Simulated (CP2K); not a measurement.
# AM1 run of CH9AlSi2 (SMILES C[SiH2][AlH][SiH3])

Aim: the energy difference between two shapes of CH9AlSi2 at AM1, from 2 runs. 

The calculation is run with CP2K 2026.2.

1 further run of the same task is left out (set aside as unsound or not needed).

### 1 Starting point

CH9AlSi2: 13 atoms, total charge 0, spin state singlet. SMILES: `C[SiH2][AlH][SiH3]`. Geometry: a rough force-field guess. This is one conformer, not always the lowest.

Bond lengths: C1–Si2 1.812 Å, Si2–Al3 2.341 Å, Al3–Si4 2.339 Å, C1–H5 1.109 Å, C1–H6 1.174 Å, C1–H7 1.100 Å, Si2–H8 1.426 Å, Si2–H9 1.516 Å, Al3–H10 1.611 Å, Si4–H11 1.454 Å, Si4–H12 1.528 Å, Si4–H13 1.366 Å. Some angles: C1–Si2–Al3 107.6°, Si2–Al3–Si4 122.0°, C1–Si2–H8 111.0°, C1–Si2–H9 110.0°, Al3–Si2–H8 108.8°, Al3–Si2–H9 110.6°, Si2–C1–H5 113.8°, Si2–C1–H6 110.4°, Si2–C1–H7 112.3°, Si2–Al3–H10 120.0°.

### 2 Energy and gradient at AM1

Contents of job.inp:

```
&GLOBAL
 PROJECT_NAME job
 RUN_TYPE ENERGY_FORCE
 PRINT_LEVEL MEDIUM
&END GLOBAL

&FORCE_EVAL
 METHOD QUICKSTEP
 &DFT
  CHARGE 0
  MULTIPLICITY 1
  &QS
   METHOD AM1
   EPS_DEFAULT 1.0E-10
   &SE
    &COULOMB
     CUTOFF [angstrom] 50
     RC_RANGE [angstrom] 0
    &END COULOMB
    &EXCHANGE
     CUTOFF [angstrom] 50
     RC_RANGE [angstrom] 0
    &END EXCHANGE
   &END SE
  &END QS
  &POISSON
   PERIODIC NONE
   POISSON_SOLVER ANALYTIC
  &END POISSON
  &SCF
   SCF_GUESS ATOMIC
   EPS_SCF 1.0E-06
   MAX_SCF 150
   ADDED_MOS 2
   &DIAGONALIZATION
    ALGORITHM STANDARD
   &END DIAGONALIZATION
   &MIXING
    METHOD DIRECT_P_MIXING
    ALPHA 0.4
   &END MIXING
  &END SCF
  &PRINT
   &MOMENTS
    PERIODIC F
    REFERENCE COM
    MAX_MOMENT 1
   &END MOMENTS
   &MO ON
    ENERGIES T
    OCCUPATION_NUMBERS T
    NDIGITS 6
    &EACH
     QS_SCF 0
    &END EACH
    ADD_LAST NUMERIC
   &END MO
   &HIRSHFELD OFF
   &END HIRSHFELD
  &END PRINT
 &END DFT
 &SUBSYS
  &CELL
   ABC [angstrom] 12.4 14.1 11.5
   PERIODIC NONE
  &END CELL
  &COORD
   C     -1.120500     2.122300    -0.432900
   Si    -0.490700     0.996400     0.840200
   Al     1.129600    -0.367000    -0.158100
   Si     0.947100    -2.698600    -0.175900
   H     -0.347200     2.795000    -0.856800
   H     -1.946500     2.826200     0.014800
   H     -1.589600     1.584800    -1.270700
   H     -1.533600     0.171400     1.354000
   H      0.111200     1.789500     1.983600
   H      2.465300     0.289800    -0.773600
   H      0.839500    -3.182900    -1.542900
   H     -0.379400    -3.039100     0.501100
   H      1.935200    -3.322500     0.531900
  &END COORD
  &TOPOLOGY
   &CENTER_COORDINATES
   &END CENTER_COORDINATES
  &END TOPOLOGY
 &END SUBSYS
 &PRINT
  &FORCES ON
  &END FORCES
 &END PRINT
&END FORCE_EVAL
```

On the command line:

```sh
OMP_NUM_THREADS=1 cp2k.psmp -i job.inp > job.out 2>&1
```

Output:

```text
CP2K| version string:                                       CP2K version 2026.2
[...]
 GLOBAL| Method name                                                        CP2K
[...]
 GLOBAL| Run type                                                   ENERGY_FORCE
[...]
                             - Atoms:                                         13
[...]
                             - Spherical basis functions:                     25
[...]
 Number of electrons:                                                         24
[...]
     1 P_Mix/Diag. 0.40E+00    0.0     0.79906656       -11.9291147400 -1.19E+01
[...]
    21 DIIS/Diag.  0.36E-06    0.0     0.00000041       -17.1832483963 -1.68E-12
  *** SCF run converged in    21 steps ***
  Core-core repulsion energy [eV]:                           1162.09190842358794
  Core Hamiltonian energy [eV]:                              -655.68988329569072
  Two-electron integral energy [eV]:                        -1947.96398628329325
  Electronic energy [eV]:                                   -1629.67187643733746
  Total energy [eV]:                                         -467.57996801374941
  Atomic reference energy [eV]:                               468.40011675209229
  Heat of formation [kcal/mol]:                                18.91308070830772
[...]
 SE_DIPOLE| Moment [Debye]          0.30731686      -0.42790455       0.17250391
 SE_DIPOLE| Derivative [a.u.]       0.00000000       0.00000000       0.00000000
 ENERGY| Total FORCE_EVAL ( QS ) energy [hartree]            -17.183248396280636
 FORCES| Atomic forces [hartree/bohr]
 FORCES|   Atom     x               y               z               |f|
 FORCES|      1 -2.06040536E-02  2.06521359E-02  1.87170184E-02   3.46607057E-02
 FORCES|      2  4.30528040E-03  2.72213625E-02  1.01194399E-02   2.93588331E-02
 FORCES|      3  4.68165877E-02  1.89309289E-02 -1.75262470E-02   5.34541138E-02
 FORCES|      4 -5.00981144E-02 -3.94689441E-04 -7.42337098E-03   5.06466512E-02
 FORCES|      5  2.43166739E-03  1.33228248E-03 -2.71090046E-04   2.78594198E-03
 FORCES|      6  2.14344493E-02 -1.87266990E-02 -1.14541592E-02   3.06809817E-02
 FORCES|      7 -4.25139874E-03 -3.56022183E-03 -6.53967503E-03   8.57420085E-03
 FORCES|      8 -9.99821389E-03 -8.09585140E-03  5.50629956E-03   1.39937995E-02
 FORCES|      9 -4.76624269E-03 -9.83890181E-03 -1.22724457E-02   1.64357532E-02
 FORCES|     10 -3.28391703E-02 -1.55268508E-02  1.41035519E-02   3.89667085E-02
 FORCES|     11  1.53576331E-03 -2.32103088E-04 -4.09465260E-03   4.37934021E-03
 FORCES|     12  1.56578168E-02  4.40387943E-03 -8.00939033E-03   1.81304086E-02
 FORCES|     13  3.03756286E-02 -1.61652718E-02  1.91447212E-02   3.93765816E-02
[...]
```

It took 0.29 s on 1 thread of Arm Neoverse V1, shared host.

### 3 The distorted shape, same level

Contents of molecule.inp:

```
&GLOBAL
  PROJECT molecule
  RUN_TYPE ENERGY_FORCE
  PRINT_LEVEL MEDIUM
&END GLOBAL

&FORCE_EVAL
  METHOD Quickstep
  &DFT
    &QS
      METHOD AM1
      EPS_DEFAULT 1.0E-10
      &SE
        &COULOMB
          CUTOFF [angstrom] 50
          RC_RANGE [angstrom] 0
        &END COULOMB
        &EXCHANGE
          CUTOFF [angstrom] 50
          RC_RANGE [angstrom] 0
        &END EXCHANGE
      &END SE
    &END QS
    &POISSON
      PERIODIC NONE
      POISSON_SOLVER ANALYTIC
    &END POISSON
    &SCF
      SCF_GUESS ATOMIC
      EPS_SCF 1.0E-06
      MAX_SCF 150
      ADDED_MOS 2
      &DIAGONALIZATION
        ALGORITHM STANDARD
      &END DIAGONALIZATION
      &MIXING
        METHOD DIRECT_P_MIXING
        ALPHA 0.4
      &END MIXING
    &END SCF
    &PRINT
      &MOMENTS
        PERIODIC F
        REFERENCE COM
        MAX_MOMENT 1
      &END MOMENTS
      &MO ON
        ENERGIES T
        OCCUPATION_NUMBERS T
        NDIGITS 6
        &EACH
          QS_SCF 0
        &END EACH
        ADD_LAST NUMERIC
      &END MO
      &HIRSHFELD OFF
      &END HIRSHFELD
    &END PRINT
  &END DFT
  &SUBSYS
    &CELL
      ABC 12.3 14.1 11.4
      PERIODIC NONE
    &END CELL
    &COORD
      C     -1.080518     2.043970    -0.504618
      Si    -0.549034     0.790450     0.911317
      Al     0.918752    -0.356060    -0.118728
      Si     0.924501    -2.667279    -0.035971
      H     -0.447213     2.778657    -0.904549
      H     -1.890424     2.878337    -0.026536
      H     -1.666114     1.611466    -1.304545
      H     -1.457231     0.255188     1.408669
      H      0.149998     1.735646     1.955621
      H      2.365158     0.426953    -0.814573
      H      0.831661    -3.190563    -1.440998
      H     -0.406483    -3.132655     0.534615
      H      1.935165    -3.208735     0.515742
    &END COORD
    &TOPOLOGY
      &CENTER_COORDINATES
      &END CENTER_COORDINATES
    &END TOPOLOGY
  &END SUBSYS
  &PRINT
    &FORCES ON
    &END FORCES
  &END PRINT
&END FORCE_EVAL
```

On the command line:

```sh
OMP_NUM_THREADS=1 cp2k.psmp -i molecule.inp -o molecule.out
```

Output:

```text
CP2K| version string:                                       CP2K version 2026.2
[...]
 GLOBAL| Method name                                                        CP2K
[...]
 GLOBAL| Run type                                                   ENERGY_FORCE
[...]
                             - Atoms:                                         13
[...]
                             - Spherical basis functions:                     25
[...]
 Number of electrons:                                                         24
[...]
     1 P_Mix/Diag. 0.40E+00    0.0     0.82624974       -11.8242241258 -1.18E+01
[...]
    20 DIIS/Diag.  0.34E-06    0.0     0.00000073       -17.0749922922 -4.47E-12
  *** SCF run converged in    20 steps ***
  Core-core repulsion energy [eV]:                           1174.27775560697182
  Core Hamiltonian energy [eV]:                              -652.06032529659728
  Two-electron integral energy [eV]:                        -1973.70319984079629
  Electronic energy [eV]:                                   -1638.91192521699531
  Total energy [eV]:                                         -464.63416961002349
  Atomic reference energy [eV]:                               468.40011675209229
  Heat of formation [kcal/mol]:                                86.84481108277863
[...]
 SE_DIPOLE| Moment [Debye]          0.44728974      -0.28267653      -0.05300087
 SE_DIPOLE| Derivative [a.u.]       0.00000000       0.00000000       0.00000000
 ENERGY| Total FORCE_EVAL ( QS ) energy [hartree]            -17.074992292172517
 FORCES| Atomic forces [hartree/bohr]
 FORCES|   Atom     x               y               z               |f|
 FORCES|      1 -6.86384704E-02  2.28692945E-02  6.42660179E-02   9.67696508E-02
 FORCES|      2  9.96932409E-02  1.38648122E-01 -5.65945187E-02   1.79902706E-01
 FORCES|      3  8.51982020E-02  2.27738005E-02 -3.70009803E-02   9.56370857E-02
 FORCES|      4 -8.84593285E-02  4.54762333E-03 -4.85533130E-02   1.01010682E-01
 FORCES|      5  4.39814345E-02  1.57986997E-02 -1.47710030E-02   4.90117132E-02
 FORCES|      6  3.22990601E-02 -4.57050866E-02 -1.17391853E-02   5.71838500E-02
 FORCES|      7 -5.32070449E-03 -1.61167032E-02 -1.24574155E-02   2.10533897E-02
 FORCES|      8 -1.20398978E-01 -7.14858670E-02  6.40680000E-02   1.53983284E-01
 FORCES|      9 -1.03870482E-02 -1.95300823E-02 -1.81407876E-02   2.86077447E-02
 FORCES|     10 -5.55205892E-02 -2.89680601E-02  2.47315055E-02   6.73300208E-02
 FORCES|     11  1.93069264E-03  5.82090423E-03  7.42096518E-03   9.62710882E-03
 FORCES|     12  1.58066891E-02  5.99534795E-03 -2.53149265E-03   1.70939777E-02
 FORCES|     13  6.98157991E-02 -3.46479930E-02  4.13022074E-02   8.82077183E-02
[...]
```

Run time: 0.31 s. Hardware: 1 thread of Arm Neoverse V1, shared host.

### 4 Summary of results

At AM1:

| quantity | value |
| --- | --- |
| first shape: total energy | -17.18325 Eh |
| first shape: dipole moment | 0.55 D |
| first shape: HOMO energy | -9.55 eV |
| first shape: LUMO energy | -2.03 eV |
| first shape: HOMO–LUMO gap | 7.51 eV |
| first shape: heat of formation at this unrelaxed shape | 18.9 kcal/mol |
| first shape: largest force on an atom | 2.749 eV/Å |
| distorted shape: total energy | -17.07499 Eh |
| distorted shape: dipole moment | 0.53 D |
| distorted shape: HOMO energy | -9.61 eV |
| distorted shape: LUMO energy | -2.19 eV |
| distorted shape: HOMO–LUMO gap | 7.43 eV |
| distorted shape: heat of formation at this unrelaxed shape | 86.8 kcal/mol |
| distorted shape: largest force on an atom | 9.251 eV/Å |
| energy change with the atoms displaced | 2.946 eV |

**Reading.** With the atoms displaced the energy rises by 2.95 eV (68 kcal/mol). The first shape isn't relaxed at this level, so the change isn't measured from a minimum. The largest force (first shape) is 2.75 eV/Å: the shape isn't a stationary point for this species at this level.
